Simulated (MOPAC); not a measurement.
# How the settings of MOPAC move a run on BeSiAs₂

Simulated with MOPAC 23.2.5. This is a test of settings. The cell was built from a prototype and was relaxed with r2SCAN in plane waves (unnamed code). It may be hypothetical. All runs are without spin polarisation.

Space group P-4m2 (No. 115), tetragonal; conventional cell a = 3.769 Å, c = 5.319 Å, 18.89 Å³ an atom. Be has 4 As at 2.25 Å; As has 2 Be at 2.25 Å and 2 Si at 2.37 Å; Si has 4 As at 2.37 Å.

The base run uses PM7 on a cluster of 72 atoms.

```
PM7 1SCF GRADIENTS AUX(PRECISION=6) THREADS=1
crystal as a cluster of 3x3x2 conventional cells

Be 0.000000 1 0.000000 1 0.000000 1
As 0.000000 1 1.884483 1 1.221874 1
Si 1.884483 1 1.884483 1 2.659468 1
As 1.884483 1 0.000000 1 4.097062 1
Be 0.000000 1 0.000000 1 5.318936 1
As 0.000000 1 1.884483 1 6.540811 1
Si 1.884483 1 1.884483 1 7.978405 1
As 1.884483 1 0.000000 1 9.415999 1
Be 0.000000 1 3.768966 1 0.000000 1
As 0.000000 1 5.653449 1 1.221874 1
Si 1.884483 1 5.653449 1 2.659468 1
As 1.884483 1 3.768966 1 4.097062 1
Be 0.000000 1 3.768966 1 5.318936 1
As 0.000000 1 5.653449 1 6.540811 1
Si 1.884483 1 5.653449 1 7.978405 1
As 1.884483 1 3.768966 1 9.415999 1
Be 0.000000 1 7.537932 1 0.000000 1
As 0.000000 1 9.422415 1 1.221874 1
Si 1.884483 1 9.422415 1 2.659468 1
As 1.884483 1 7.537932 1 4.097062 1
Be 0.000000 1 7.537932 1 5.318936 1
As 0.000000 1 9.422415 1 6.540811 1
Si 1.884483 1 9.422415 1 7.978405 1
[... 35 lines left out ...]
Si 9.422415 1 5.653449 1 2.659468 1
As 9.422415 1 3.768966 1 4.097062 1
Be 7.537932 1 3.768966 1 5.318936 1
As 7.537932 1 5.653449 1 6.540811 1
Si 9.422415 1 5.653449 1 7.978405 1
As 9.422415 1 3.768966 1 9.415999 1
Be 7.537932 1 7.537932 1 0.000000 1
As 7.537932 1 9.422415 1 1.221874 1
Si 9.422415 1 9.422415 1 2.659468 1
As 9.422415 1 7.537932 1 4.097062 1
Be 7.537932 1 7.537932 1 5.318936 1
As 7.537932 1 9.422415 1 6.540811 1
Si 9.422415 1 9.422415 1 7.978405 1
As 9.422415 1 7.537932 1 9.415999 1
Tv 11.306898 1 0.000000 1 0.000000 1
Tv 0.000000 1 11.306898 1 0.000000 1
Tv 0.000000 1 0.000000 1 10.637873 1
```

Command: `mopac run.mop`. It took 25 s on 1 thread of Arm Neoverse V1, on a shared host, peak memory 0.089 GiB.

It converged with a gap of 4.21 eV. MOPAC's gap is a Hartree-Fock orbital gap, usually far wider than a measured one, and its energy is the heat of formation.

Each further run moved one setting: method (Hamiltonian); CUTOFP (reach of the lattice sums in Å); ITRY (limit on SCF cycles); cluster (size of the cluster in conventional cells). Changes are from the base run, which isn't itself converged in every setting; energies of another Hamiltonian, functional, basis or charge aren't compared.

| setting | how it ended | gap change (eV) | energy change (meV/atom) | time (s) |
| --- | --- | --- | --- | --- |
| method = MNDO | converged | -1.53 | – | 16 |
| method = PM3 | converged | -1.46 | – | 15 |
| method = PM6-D3H4 | converged | -1.35 | – | 20 |
| CUTOFP = 40 | converged | 0.00 | -0.3 | 29 |
| ITRY = 3 (poor on purpose) | not converged | – | – | 2.3 |
| cluster = 1x1x1 (poor on purpose) | refused | – | – | 0.05 |

CUTOFP = 40 changes nothing that matters here. With ITRY = 3 the cycle ended unconverged. With cluster = 1x1x1 nothing was computed: the program stopped at its input check.

The end of the log, shortened, for ITRY = 3:

```
    72      As          9.42241500  *   7.53793200  *   9.41599900  *
    73      Tv         11.30689800  *   0.00000000  *   0.00000000  *
    74      Tv          0.00000000  *  11.30689800  *   0.00000000  *
    75      Tv          0.00000000  *   0.00000000  *  10.63787300  *
          THE SCF CALCULATION FAILED.
          UNABLE TO ACHIEVE SELF-CONSISTENCE
 *     Error and normal termination messages reported in this calculation     *
 * THE SCF CALCULATION FAILED.                                                *
 * UNABLE TO ACHIEVE SELF-CONSISTENCE                                         *
 * JOB ENDED NORMALLY                                                         *
 TOTAL JOB TIME:             2.15 SECONDS
 == MOPAC DONE ==
```

Spin-orbit coupling is left out.
